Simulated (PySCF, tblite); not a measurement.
# C4H4BrNO2: geometry, infrared bands and NMR shifts

Aim: predict the infrared bands and NMR shifts of C4H4BrNO2 (`C=N/C(=C/Br)C(=O)O`).

Computed with tblite 0.8.0 and PySCF 2.14.0, with density-fitted response routines of our own, on a single molecule in the gas phase. Atoms are numbered from 0 throughout.

## (1) The molecule as given

12 atoms, charge 0, multiplicity 1; geometry from: force field or distance geometry start.

Bonds of the start (Å): C0–N1 1.30, N1–C2 1.39, C2–C3 1.35, C3–Br4 1.90, C2–C5 1.47, C5–O6 1.26, C5–O7 1.38, C0–H8 1.10, C0–H9 1.06, C3–H10 1.07, O7–H11 1.04.

## (2) Geometry optimisation with GFN2-xTB

Job settings and geometry (Å):

```
{"job": {"kind": "relax", "xc": "GFN2-xTB", "basis": "xTB"}, "charge": 0, "multiplicity": 1}
C      2.228500    -0.330600     0.406400
N      1.461800     0.297000    -0.439700
C      0.078900     0.360300    -0.334200
C     -0.500200     1.558200    -0.577700
Br    -2.388200     1.717600    -0.453700
C     -0.786700    -0.781600    -0.007500
O     -0.315500    -1.926300     0.222100
O     -2.153400    -0.628000     0.072400
H      1.740400    -0.838300     1.252100
H      3.286600    -0.387300     0.346500
H      0.127300     2.390200    -0.815600
H     -2.778500    -1.431900     0.303000
```

On the command line:

```
$ OMP_NUM_THREADS=1 python probes_run.py task.json out
```

This one command runs all jobs of the session in turn.

The log of the run:

```text
step      E/eV     max force
  0    -698.06383    4.725
  1    -698.34666    4.811
  2    -698.58168    1.556
  3    -698.70241    1.236
  4    -698.91459    2.082
  5    -698.97388    0.869
  6    -698.99023    0.387
  7    -698.99996    0.366
  8    -699.00998    0.348
  9    -699.01760    0.220
 10    -699.02286    0.164
 11    -699.02711    0.235
 12    -699.03096    0.188
 13    -699.03425    0.162
 14    -699.03664    0.140
 15    -699.03844    0.132
 16    -699.04005    0.122
 17    -699.04146    0.083
 18    -699.04238    0.071
 19    -699.04290    0.067
 20    -699.04330    0.053
 21    -699.04377    0.065
 22    -699.04435    0.070
 23    -699.04498    0.073
 24    -699.04560    0.073
 25    -699.04624    0.069
 26    -699.04692    0.072
 27    -699.04751    0.063
 28    -699.04790    0.064
 29    -699.04815    0.053
 30    -699.04836    0.036
 31    -699.04853    0.033
 32    -699.04863    0.025
 33    -699.04870    0.026
 34    -699.04875    0.024
 35    -699.04881    0.022
 36    -699.04887    0.020
 37    -699.04892    0.021
 38    -699.04897    0.020
 39    -699.04903    0.025
 40    -699.04910    0.027
 41    -699.04918    0.023
 42    -699.04926    0.024
 43    -699.04936    0.031
 44    -699.04950    0.039
 45    -699.04965    0.045
 46    -699.04980    0.045
 47    -699.04990    0.030
 48    -699.04999    0.026
 49    -699.05008    0.035
 50    -699.05021    0.046
 51    -699.05038    0.051
 52    -699.05063    0.050
 53    -699.05091    0.047
 54    -699.05114    0.041
 55    -699.05131    0.031
 56    -699.05144    0.035
 57    -699.05160    0.046
 58    -699.05180    0.049
 59    -699.05191    0.083
 60    -699.05218    0.055
 61    -699.05236    0.041
 62    -699.05271    0.035
 63    -699.05280    0.029
 64    -699.05291    0.026
 65    -699.05297    0.021
 66    -699.05304    0.019
 67    -699.05309    0.019
 68    -699.05312    0.019
 69    -699.05314    0.020
 70    -699.05318    0.019
 71    -699.05323    0.027
 72    -699.05331    0.027
 73    -699.05337    0.028
 74    -699.05343    0.035
 75    -699.05350    0.031
 76    -699.05360    0.032
 77    -699.05365    0.014
 78    -699.05367    0.017
 79    -699.05368    0.009
```

Relaxation path: (not every step is listed)

```csv
step,energy from step 0 (eV),largest force (eV/Å)
0,0.0000,4.7249
1,-0.2828,4.8106
2,-0.5178,1.5562
3,-0.6386,1.2360
4,-0.8508,2.0819
5,-0.9100,0.8692
6,-0.9264,0.3871
7,-0.9361,0.3656
8,-0.9461,0.3484
14,-0.9728,0.1397
20,-0.9795,0.0532
26,-0.9831,0.0716
32,-0.9848,0.0252
38,-0.9851,0.0204
44,-0.9857,0.0387
50,-0.9864,0.0460
56,-0.9876,0.0349
62,-0.9889,0.0347
68,-0.9893,0.0191
74,-0.9896,0.0352
75,-0.9897,0.0308
76,-0.9898,0.0323
77,-0.9898,0.0144
78,-0.9898,0.0173
79,-0.9898,0.0090
```

Distances of close pairs at the start and the end, largest changes first:

```csv
bond,before (Å),after (Å),change (Å)
O7–H11,1.044,0.970,-0.074
C5–O6,1.259,1.206,-0.053
C5–O7,1.378,1.329,-0.048
C0–N1,1.303,1.256,-0.047
C3–Br4,1.899,1.864,-0.035
C2–C5,1.470,1.494,+0.025
C0–H9,1.061,1.081,+0.020
C0–H8,1.101,1.089,-0.012
```

The final coordinates are the input of the step that follows.

## (3) Vibrational analysis with GFN2-xTB

Job settings and geometry (Å):

```
{"job": {"kind": "ir", "xc": "GFN2-xTB", "basis": "xTB"}, "charge": 0, "multiplicity": 1}
C      2.102281    -0.369215     0.387298
N      1.348866     0.192560    -0.446213
C     -0.007549     0.375463    -0.282297
C     -0.533306     1.585804    -0.538466
Br    -2.332111     2.066523    -0.447068
C     -0.774227    -0.853831     0.083987
O     -0.250032    -1.838075     0.542334
O     -2.080357    -0.767773    -0.148017
H      1.813540    -0.673424     1.391821
H      3.126340    -0.545244     0.089458
H      0.119142     2.414448    -0.767242
H     -2.531389    -1.587919     0.108378
```

The log of the run:

```text
mode    cm-1     km/mol
  1      30.1      3.96
  2     118.9      1.99
  3     149.8      0.31
  4     184.4      3.67
  5     190.0     14.80
  6     271.2      0.89
  7     301.2     15.13
  8     381.6      5.06
  9     491.7      6.98
 10     564.3     27.59
 11     629.7    101.54
 12     653.3     48.81
 13     716.5     55.94
 14     736.7      5.66
 15     782.9     53.04
 16     841.6      5.57
 17     976.5     10.44
 18    1097.3     17.26
 19    1123.2    123.03
 20    1163.3     70.98
 21    1210.7     39.73
 22    1283.2     82.83
 23    1418.4      5.33
 24    1585.8     48.54
 25    1731.0     45.30
 26    1751.0    432.74
 27    2962.9     39.34
 28    3068.2     11.09
 29    3080.8     10.53
 30    3435.6     48.25
```

Which atoms move in the most intense modes:

```csv
cm⁻¹,km/mol,atoms
630,101.5,"H11 48 %, C2 17 %, C3 10 %"
653,48.8,"C3 28 %, H11 16 %, H9 15 %"
716,55.9,"C5 20 %, C3 20 %, O7 13 %, H11 12 %"
783,53.0,"H10 62 %, C5 22 %, C3 12 %"
1123,123.0,"H11 41 %, O7 34 %, O6 10 %"
1163,71.0,"N1 22 %, H10 20 %, C2 19 %, H8 19 %"
1283,82.8,"C5 31 %, H10 27 %, C2 24 %"
1751,432.7,"C5 62 %, O6 36 %"
```

## (4) Nuclear shieldings: PBE0/pcSseg-1

Settings changed since step 3:

```diff
@@ -1,2 +1,2 @@
-{"job": {"kind": "ir", "xc": "GFN2-xTB", "basis": "xTB"}, "charge": 0, "multiplicity": 1}
+{"job": {"kind": "nmr", "xc": "PBE0", "basis": "pcSseg-1"}, "charge": 0, "multiplicity": 1}
 C      2.102281    -0.369215     0.387298
```

With the program's defaults for keys left out, this is: GIAO PBE0/pcSseg-1 NMR shielding, non-relativistic, gas phase.

The log of the run:

```text
coarse grid: 53424 points
cycle   1  E = -2932.9632305321  dE =  3.159e-01  |g| = 1.151e+00  |ddm| = 3.529e+00
cycle   2  E = -2932.5763019423  dE =  3.869e-01  |g| = 1.735e+00  |ddm| = 2.047e+00
cycle   3  E = -2933.0936651440  dE = -5.174e-01  |g| = 4.552e-01  |ddm| = 1.692e+00
cycle   4  E = -2933.1271047570  dE = -3.344e-02  |g| = 1.723e-01  |ddm| = 4.086e-01
cycle   5  E = -2933.1321552383  dE = -5.050e-03  |g| = 3.498e-02  |ddm| = 1.147e-01
cycle   6  E = -2933.1323293716  dE = -1.741e-04  |g| = 1.405e-02  |ddm| = 3.088e-02
cycle   7  E = -2933.1323715405  dE = -4.217e-05  |g| = 3.609e-03  |ddm| = 1.276e-02
cycle   8  E = -2933.1323736576  dE = -2.117e-06  |g| = 1.170e-03  |ddm| = 3.473e-03
final grid: 112808 points
cycle   9  E = -2933.1323888685  dE =  5.472e-07  |g| = 1.980e-03  |ddm| = 3.748e-03
cycle  10  E = -2933.1323868202  dE =  2.048e-06  |g| = 3.586e-03  |ddm| = 5.725e-03
cycle  11  E = -2933.1323897445  dE = -2.924e-06  |g| = 4.316e-04  |ddm| = 3.527e-03
cycle  12  E = -2933.1323897805  dE = -3.605e-08  |g| = 4.660e-05  |ddm| = 3.514e-04
cycle  13  E = -2933.1323897809  dE = -3.911e-10  |g| = 1.079e-05  |ddm| = 3.737e-05
converged SCF energy = -2933.1323897809

GIAO shielding tensors (ppm)
atom      isotropic    diamagn.    paramagn.     s11        s22        s33       span
  0 C       20.836     253.733    -232.897    -71.521      0.470    133.560    205.081
  1 N     -120.279     327.312    -447.591   -445.234   -123.186    207.584    652.819
  2 C       39.728     254.737    -215.009    -60.809     64.420    115.572    176.381
  3 C       54.837     246.488    -191.651    -24.667     50.442    138.736    163.403
  4 Br    2033.612    3121.186   -1087.574   1533.217   2012.055   2555.564   1022.347
  5 C       19.088     247.236    -228.148    -85.561     67.166     75.660    161.221
  6 O      -93.259     402.882    -496.141   -327.805   -236.843    284.873    612.678
  7 O      130.725     390.312    -259.586    -16.982    172.702    236.457    253.439
  8 H       23.834      30.984      -7.150     20.055     23.768     27.679      7.624
  9 H       23.950      28.419      -4.469     22.689     24.058     25.103      2.414
 10 H       24.850      28.652      -3.802     19.291     23.747     31.511     12.220
 11 H       25.067      29.750      -4.684     20.479     21.543     33.178     12.698
```

Run time: 61 s. Hardware: 1 thread of Intel Xeon at 2.70GHz, shared host; peak memory 0.85 GiB.

The references, computed at this level on geometries of the same kind, shield at (ppm): ¹H TMS 31.72, ¹³C TMS 186.9, ¹⁵N NH3 267.7, ¹⁷O H2O 336.1, ⁷⁹Br HBr 2622. Their shielding less the atom's gives the shift. The references are single molecules in the gas phase, so shifts against H2O, NH3, PH3, H3PO4 or CFCl3 are not on the usual liquid scales and can be off by tens of ppm.

```csv
atoms,environment,σ (ppm),δ (ppm),δ scaled to CDCl3
C5,carboxylic acid carbon,19.1,167.8,161.9
C0,C=N carbon,20.8,166.1,160.2
C2,α carbon of a C=C–C=O unit,39.7,147.2,141.7
C3,β carbon of a C=C–C=O unit,54.8,132.1,112.2
H8,hydrogen on a C=N carbon,23.83,7.88,7.54
H9,hydrogen on a C=N carbon,23.95,7.77,7.43
H10,hydrogen on a β carbon of a C=C–C=O unit,24.85,6.87,6.58
H11,hydrogen on an acid hydroxyl oxygen,25.07,6.65,–
N1,imine nitrogen,-120.3,388.0,–
Br4,bromine bonded to C,2034,588,–
O6,carbonyl oxygen,-93.3,429.3,–
O7,acid hydroxyl oxygen,130.7,205.4,–
```

The scaled column applies a straight-line fit of computed shieldings to shifts measured in CDCl3, with any fitted terms for Cl, Br or S neighbours (root-mean-square error 0.16 ppm for H, 1.9 ppm for C).

The run also stored atomic charges by several schemes (e):

```csv
atoms,Mulliken,IAO,Hirshfeld,ESP fit
C0,0.06,-0.08,0.03,0.19
N1,-0.41,-0.24,-0.14,-0.58
C2,-0.01,0.03,0.01,0.62
C3,-0.03,-0.23,-0.05,-0.65
Br4,-0.05,0.08,0.00,0.05
C5,0.55,0.51,0.20,0.50
O6,-0.41,-0.46,-0.26,-0.49
O7,-0.35,-0.46,-0.16,-0.53
```

Mayer bond orders: C0–N1 1.90, N1–C2 1.08, C2–C3 1.67, C3–Br4 1.11, C2–C5 0.92, C5–O6 1.92, C5–O7 1.17.

Orbitals, density, ELF and potential are computed afterwards from the orbital file.

Frontier orbitals at PBE0/pcSseg-1, with the share of their density that lies nearest to each atom:

```csv
orbital,energy (eV),lies on
HOMO,-6.72,"N1 29 %; Br4 20 %; C2, C3 about 16 % each"
LUMO,-1.89,"C3 25 %; C0, C2, C5 about 12 % each; O6 10 %"
```

ELF in a plane through or near 9 of the atoms.

Ten even steps from '0' (0.00) to '9' (1.00):
```
0000000000000000000000000000
0000000000000000000000000000
0000000000000000000000000000
0000000000000588100344200000
0000000000002999602787630000
0000000000001999814888741000
0000000013520286466336852000
0000122115763262176335862000
0000798647757458645778852000
0004999944868154200245541000
0002999931742599326510000000
0000254445200325565963000000
0000000111037772774741000000
0000000000288365159962000000
0000000000268886039984000000
0000000000025775007840000000
0000000000000221000000000000
0000000000000000000000000000
0000000000000000000000000000
0000000000000000000000000000
```
The map spans 11.5 Å across and 10.2 Å up, centred on the molecule. Atoms in the plane (x, y in Å): C0 (-2.2, 0.0), C2 (0.1, 0.4), C3 (0.9, 1.5), C5 (0.6, -1.0), O6 (-0.2, -1.9), O7 (1.9, -1.1), H9 (-3.2, 0.1), H10 (0.4, 2.5), H11 (2.2, -2.1).

On the surface of density 0.002 e/bohr³ the electrostatic potential runs from -1.32 V near N1 to 2.50 V near H11.

## (5) What came out

| quantity | value |
| --- | --- |
| strongest single infrared mode (GFN2-xTB) | 1751 cm⁻¹, 433 km/mol |
| zero-point energy (GFN2-xTB) | 47.1 kcal/mol |
| ¹³C shifts against TMS (PBE0/pcSseg-1) | 167.8, 166.1, 147.2, 132.1 ppm |
| ¹H shifts against TMS (PBE0/pcSseg-1) | 7.88, 7.77, 6.87, 6.65 ppm |
| ¹⁵N shifts against NH3 (PBE0/pcSseg-1) | 388.0 ppm |
| ⁷⁹Br shifts against HBr (PBE0/pcSseg-1) | 588 ppm |
| ¹⁷O shifts against H2O (PBE0/pcSseg-1) | 429.3, 205.4 ppm |
| surface potential, least and greatest | -1.32 V and 2.50 V |

What this shows: Over 79 steps the energy fell by 0.990 eV; of the close pairs, O7–H11 changed most, 1.044 to 0.970 Å. No mode is imaginary among the 30: a minimum at this level. The strongest single mode, at 1751 cm⁻¹, moves mainly C5 and O6. Unscaled tight-binding wavenumbers are off by several per cent, some by more. Its intensities can rank the bands wrongly. C3 stands next to heavy halogen, whose spin-orbit shielding this run leaves out, so the computed shift lies too far downfield, most of all for carbon beside Br or I. C5 (carboxylic acid carbon) lies farthest downfield among carbon, at 167.8 ppm; it is a carbonyl in resonance with an O or N lone pair, the region of acids, esters and amides. At PBE0/pcSseg-1: Shielding is most anisotropic at Br4 (span 1022 ppm, paramagnetic term -1088 ppm). At PBE0/pcSseg-1, counted by nearest atom on the grid, the HOMO lies on N1 29 %; Br4 20 %, the LUMO on C3 25 %; C0, C2, C5 about 12 % each. Spin-orbit coupling is left out, which matters for shieldings and couplings at and beside the heavy atoms.
